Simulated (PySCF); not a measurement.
# C5H7FN2S: runs on many settings, part 2 of 2

PySCF 2.14.0. Atoms count from 0.

### 6 Indirect couplings: X3LYP/6-311G**

What the job is given:

```
{"job": {"kind": "j", "xc": "X3LYP", "basis": "6-311G**", "scf": {"conv": 1e-06, "damp": 0.1}}, "charge": 0, "multiplicity": 1}
C     -2.569422     0.239799     0.271383
C     -1.084438     0.383535     0.574126
C     -0.259134    -0.658543    -0.190267
C      1.188856    -0.479246     0.080045
N      1.887928    -1.371289     0.725156
S      3.440047    -0.891398     0.896931
C      3.056763     0.581494     0.041090
F      3.956437     1.506899    -0.192126
N      1.829475     0.649684    -0.323614
H     -2.760404     0.378268    -0.790434
H     -2.922643    -0.748128     0.558360
H     -3.140481     0.982631     0.822762
H     -0.914541     0.257162     1.645271
H     -0.739985     1.379659     0.292039
H     -0.430105    -0.534402    -1.261467
H     -0.545952    -1.667182     0.106819
```

Level: X3LYP/6-311G** indirect spin-spin coupling, non-relativistic, gas phase.

The log of the run:

```text
damping 0.10 in the first 6 cycles
final grid: 138984 points
cycle   1  E = -802.0650139013  dE =  1.606e+00  |g| = 7.600e-01  |ddm| = 3.485e+00
cycle   2  E = -801.9298946638  dE =  1.351e-01  |g| = 1.111e+00  |ddm| = 1.296e+00
cycle   3  E = -801.6446869201  dE =  2.852e-01  |g| = 1.569e+00  |ddm| = 1.825e+00
cycle   4  E = -799.7050355682  dE =  1.940e+00  |g| = 3.292e+00  |ddm| = 3.833e+00
cycle   5  E = -794.8930875360  dE =  4.812e+00  |g| = 5.300e+00  |ddm| = 9.886e+00
cycle   6  E = -744.0364079523  dE =  5.086e+01  |g| = 1.145e+01  |ddm| = 2.590e+01
cycle   7  E = -634.2619973040  dE =  1.098e+02  |g| = 2.054e+01  |ddm| = 3.441e+01
cycle   8  E = -750.0536318627  dE = -1.158e+02  |g| = 9.229e+00  |ddm| = 2.725e+01
cycle   9  E = -757.8954576815  dE = -7.842e+00  |g| = 9.770e+00  |ddm| = 2.815e+01
cycle  10  E = -793.6246221573  dE = -3.573e+01  |g| = 4.803e+00  |ddm| = 2.730e+01
cycle  11  E = -763.0748510054  dE =  3.055e+01  |g| = 9.201e+00  |ddm| = 2.360e+01
cycle  12  E = -799.8354890604  dE = -3.676e+01  |g| = 2.409e+00  |ddm| = 1.840e+01
cycle  13  E = -801.9727763745  dE = -2.137e+00  |g| = 9.220e-01  |ddm| = 2.509e+00
cycle  14  E = -802.1239395872  dE = -1.512e-01  |g| = 5.121e-01  |ddm| = 1.023e+00
cycle  15  E = -802.1703584182  dE = -4.642e-02  |g| = 2.189e-01  |ddm| = 4.401e-01
cycle  16  E = -802.1762221098  dE = -5.864e-03  |g| = 1.627e-01  |ddm| = 2.848e-01
cycle  17  E = -802.1819840658  dE = -5.762e-03  |g| = 5.748e-02  |ddm| = 1.711e-01
cycle  18  E = -802.1826777791  dE = -6.937e-04  |g| = 1.718e-02  |ddm| = 4.379e-02
cycle  19  E = -802.1827251958  dE = -4.742e-05  |g| = 9.255e-03  |ddm| = 1.605e-02
cycle  20  E = -802.1827418943  dE = -1.670e-05  |g| = 2.383e-03  |ddm| = 7.722e-03
cycle  21  E = -802.1827432446  dE = -1.350e-06  |g| = 5.037e-04  |ddm| = 2.379e-03
cycle  22  E = -802.1827432951  dE = -5.055e-08  |g| = 2.543e-04  |ddm| = 6.469e-04
converged SCF energy = -802.1827432951

Indirect spin-spin couplings (Hz)
  i      j    bonds     total        FC       PSO       DSO        SD
  0 C    9 H    1    122.750   120.860     1.236     0.654         -
  0 C   10 H    1    122.477   120.586     1.238     0.653         -
  0 C   11 H    1    122.064   120.187     1.256     0.620         -
  0 C   12 H    2     -3.188    -3.140     0.138    -0.186         -
  0 C   13 H    2     -3.355    -3.303     0.133    -0.184         -
  0 C   14 H    3      2.832     2.838    -0.056     0.050         -
  0 C   15 H    3      2.239     2.252    -0.039     0.026         -
  1 C    7 F    5     -0.800    -0.721     0.127    -0.133    -0.074
  1 C    9 H    2     -3.947    -3.941     0.158    -0.164         -
  1 C   10 H    2     -4.201    -4.188     0.150    -0.163         -
  1 C   11 H    2     -2.704    -2.683     0.152    -0.174         -
  1 C   12 H    1    126.009   124.211     0.864     0.934         -
  1 C   13 H    1    128.111   126.388     0.780     0.943         -
  1 C   14 H    2     -4.972    -5.001     0.077    -0.048         -
  1 C   15 H    2     -3.615    -3.632     0.088    -0.070         -
  2 C    7 F    4      0.339    -0.287     0.629    -0.262     0.258
  2 C    9 H    3      2.911     2.908    -0.085     0.087         -
  2 C   10 H    3      2.676     2.665    -0.081     0.092         -
  2 C   11 H    3     11.484    11.572     0.291    -0.378         -
  2 C   12 H    2     -2.840    -2.815    -0.004    -0.021         -
  2 C   13 H    2     -3.784    -3.789     0.016    -0.011         -
  2 C   14 H    1    126.320   124.439     0.843     1.038         -
  2 C   15 H    1    129.628   127.874     0.724     1.030         -
  3 C    7 F    3     20.293    26.667    -3.218    -0.375    -2.780
  3 C    9 H    4     -0.177    -0.190     0.097    -0.084         -
  3 C   11 H    4      1.792     1.785     0.182    -0.175         -
  3 C   12 H    3      2.010     1.895    -0.193     0.308         -
  3 C   13 H    3      2.382     2.349    -0.270     0.303         -
  3 C   14 H    2     -7.252    -7.259    -0.208     0.215         -
  3 C   15 H    2     -5.178    -4.989    -0.377     0.189         -
  4 N    7 F    3      9.486     4.230     7.316     0.182    -2.241
  4 N   11 H    5     -0.394    -0.404    -0.056     0.066         -
  4 N   13 H    4      0.150     0.134    -0.055     0.071         -
  4 N   14 H    3     -3.210    -3.299    -0.016     0.105         -
  4 N   15 H    3     -2.277    -2.394     0.253    -0.136         -
  5 S    7 F    2    -30.340    -4.071   -29.161    -0.036     2.928
  5 S   14 H    4      0.321     0.380     0.031    -0.090         -
  6 C    7 F    1   -391.045  -353.385   -34.130     1.137    -4.668
  6 C   13 H    5      0.190     0.072     0.107     0.011         -
  6 C   14 H    4     -0.979    -1.035     0.245    -0.189         -
  6 C   15 H    4      1.735     1.849     0.186    -0.300         -
  7 F    8 N    2    -31.802   -40.556    12.154     0.066    -3.467
  7 F    9 H    7     -0.201     0.004     0.253    -0.445    -0.012
  7 F   10 H    7     -0.196     0.007     0.426    -0.636     0.007
  7 F   11 H    7     -0.186    -0.033     0.326    -0.472    -0.007
  7 F   12 H    6     -0.171     0.047     0.375    -0.537    -0.056
  7 F   14 H    5     -1.144    -0.673     0.304    -0.769    -0.006
  7 F   15 H    5      0.979     1.767     0.490    -1.195    -0.083
  8 N   10 H    5     -0.226    -0.245    -0.043     0.062         -
  8 N   14 H    3     -0.764    -0.838     0.153    -0.080         -
  8 N   15 H    3     -4.258    -4.354    -0.058     0.153         -
  9 H   10 H    2    -11.286   -11.096     2.400    -2.591         -
  9 H   11 H    2    -12.154   -11.939     2.460    -2.675         -
  9 H   12 H    3     12.343    12.803     2.326    -2.786         -
  9 H   13 H    3      3.502     3.577     0.318    -0.394         -
  9 H   15 H    4     -0.308    -0.225     0.382    -0.466         -
 10 H   11 H    2    -12.161   -11.944     2.464    -2.680         -
 10 H   12 H    3      3.534     3.617     0.331    -0.414         -
 10 H   13 H    3     12.707    13.162     2.313    -2.768         -
 10 H   14 H    4     -0.301    -0.229     0.313    -0.385         -
 11 H   12 H    3      3.141     3.234     0.313    -0.407         -
 11 H   13 H    3      3.227     3.318     0.317    -0.408         -
 11 H   14 H    4     -0.336    -0.114     1.200    -1.422         -
 11 H   15 H    4     -0.455    -0.234     1.196    -1.417         -
 12 H   13 H    2    -11.418   -11.365     1.839    -1.892         -
 12 H   14 H    3     11.256    11.656     2.215    -2.615         -
 12 H   15 H    3      3.671     3.654     0.100    -0.083         -
 13 H   14 H    3      3.418     3.397     0.103    -0.082         -
 13 H   15 H    3     11.186    11.577     2.205    -2.595         -
 14 H   15 H    2    -10.970   -10.926     1.855    -1.899         -
```

It took 46 s on 1 thread of Arm Neoverse V2, shared host; peak memory 1.1 GiB.

This basis has no tight s functions, so the Fermi-contact terms are rough.

Couplings of 1 Hz or more, nine at most for each number of bonds, with means over like pairs (isotopes 13C, 19F, 1H, 15N, 33S):

| pair | bonds | J (Hz) | Fermi contact (Hz) | dihedral (°) |
| --- | --- | --- | --- | --- |
| C6–F7 | 1 | -391.0 | -353.4 | – |
| C2–H14 | 1 | 128.0 | 126.2 | – |
| C1–H12 | 1 | 127.1 | 125.3 | – |
| C0–H9 | 1 | 122.4 | 120.5 | – |
| F7–N8 | 2 | -31.8 | -40.6 | – |
| S5–F7 | 2 | -30.3 | -4.1 | – |
| H9–H10 | 2 | -11.9 | -11.7 | – |
| H12–H13 | 2 | -11.4 | -11.4 | – |
| H14–H15 | 2 | -11.0 | -10.9 | – |
| C3–H14 | 2 | -6.2 | -6.1 | – |
| C1–H14 | 2 | -4.3 | -4.3 | – |
| C1–H9 | 2 | -3.6 | -3.6 | – |
| C2–H12 | 2 | -3.3 | -3.3 | – |
| C3–F7 | 3 | 20.3 | 26.7 | 180 |
| H12–H14 | 3 | 11.2 | 11.6 | 180 |
| N4–F7 | 3 | 9.5 | 4.2 | -180 |
| H9–H12 | 3 | 6.4 | 6.6 | – |
| C2–H9 | 3 | 5.7 | 5.7 | – |
| H12–H15 | 3 | 3.5 | 3.5 | 60 |
| N4–H14 | 3 | -2.7 | -2.8 | – |
| C0–H14 | 3 | 2.5 | 2.5 | 59 |
| N8–H14 | 3 | -2.5 | -2.6 | – |

Where two rows join the same classes of atoms, they are the two kinds of pair (J and J′ of an AA′XX′ pattern), each a mean over its own pairs alone.

The spin-dipole term was solved for some atoms only; pairs without it lack that part.

The response was solved for the nuclei of F, H alone, so couplings that need other nuclei can be missing.

Quadrupole couplings from the field gradients of the same density:

| atom | isotope | eQq/h (MHz) | η |
| --- | --- | --- | --- |
| S5 | 33S | -36.1 | 0.75 |
| N4 | 14N | -4.402 | 0.61 |
| N8 | 14N | -4.137 | 0.02 |

Shifts (KT2/cc-pVDZ, unscaled) and these couplings together give the proton spectrum at 300 MHz below.

¹H NMR δ 2.78 (t, J = 6.1 Hz, 2H), 1.82 (sext, J = 6.3 Hz, 2H), 1.09 (t, J = 6.4 Hz, 3H). The letters are first-order; like nuclei with unlike couplings give more lines.

### 7 Comparing the runs: NMR shifts

Shifts (ppm) of some atoms, chosen among heavy atoms and hydrogens apart, means over like atoms, with basis size and wall time:

| run | C6 | C3 | H14 | H9 | N4 | N8 | F7 | functions | time |
| --- | --- | --- | --- | --- | --- | --- | --- | --- | --- |
| KT2/cc-pVDZ | 180.9 | 157.3 | 2.78 | 1.09 | 264.4 | 257.9 | -94.9 | 165 | 34 s |
| HSE06/pcseg-1 | 202.8 | 175.9 | 2.85 | 1.25 | 284.4 | 284.0 | -78.0 | 165 | 80 s |
| PBE0/pcSseg-1 | 201.7 | 175.5 | 2.84 | 1.21 | 296.4 | 298.8 | -74.5 | 195 | 26 s |

### 8 Results

This closing draws on all 2 parts.

| quantity | value |
| --- | --- |
| lowest singlet (PBE0/def2-SVPD) | 5.53 eV (224 nm), f = 0.002 |
| brightest single state of those computed | state 3, 5.82 eV, f = 0.107 |
| lowest triplet | 4.04 eV |
| surface potential, least and greatest | -1.20 V and 1.11 V |
| ¹³C shifts against TMS (KT2/cc-pVDZ) | 180.9, 157.3, 40.4, 30.1, 17.5 ppm |
| ¹H shifts against TMS (KT2/cc-pVDZ, means over atoms taken as alike) | 2.78, 1.82, 1.09 ppm |
| ¹⁵N shifts against NH3 (KT2/cc-pVDZ) | 264.4, 257.9 ppm |
| ¹⁹F shifts against CFCl3 (KT2/cc-pVDZ) | -94.9 ppm |
| shieldings of S (KT2/cc-pVDZ) | S5 279.5 ppm |
| largest coupling of the table (X3LYP/6-311G**) | ¹J(C,F) C6–F7, -391.0 Hz |
| range of the shift of N8 | 257.9 to 298.8 ppm |

In words: Single values in the summary come from the first run of each kind that ended normally (PBE0/def2-SVPD; KT2/cc-pVDZ; X3LYP/6-311G**), which need not be the best level. The first singlet state (HOMO−1→LUMO 0.96) lies at 5.53 eV and is weak; of the 3 states computed, the strongest absorption comes from state 3 at 5.82 eV (the last computed, so partners may be missing). The lowest triplet lies 1.49 eV below the lowest singlet (triplets in Tamm-Dancoff, singlets in full TDDFT). At PBE0/def2-SVPD, counted by nearest atom on the grid, the HOMO lies on S5 36 %; N4 19 %, the LUMO on C6 30 %; S5 23 %. At KT2/cc-pVDZ: The largest span, 367 ppm, is at N8, where the paramagnetic term is -316 ppm. NICS(1)zz of -24 ppm above the planar ring from C3 marks a diatropic (aromatic) ring current. In the run at X3LYP/6-311G**, the largest coupling of the table is C6–F7, -391.0 Hz, of which the Fermi-contact term gives -353.4 Hz. Couplings across rotatable bonds belong to this one conformer; where others are populated, the observed values are averages, and the simulated multiplets take (2 J gauche + J anti)/3 across rotating chain bonds. Among the atoms with a shift in every run: Across the 3 runs the shift of N8 moves most, between 257.9 (KT2/cc-pVDZ) and 298.8 ppm (PBE0/pcSseg-1). Couplings from bases without tight functions are rough.
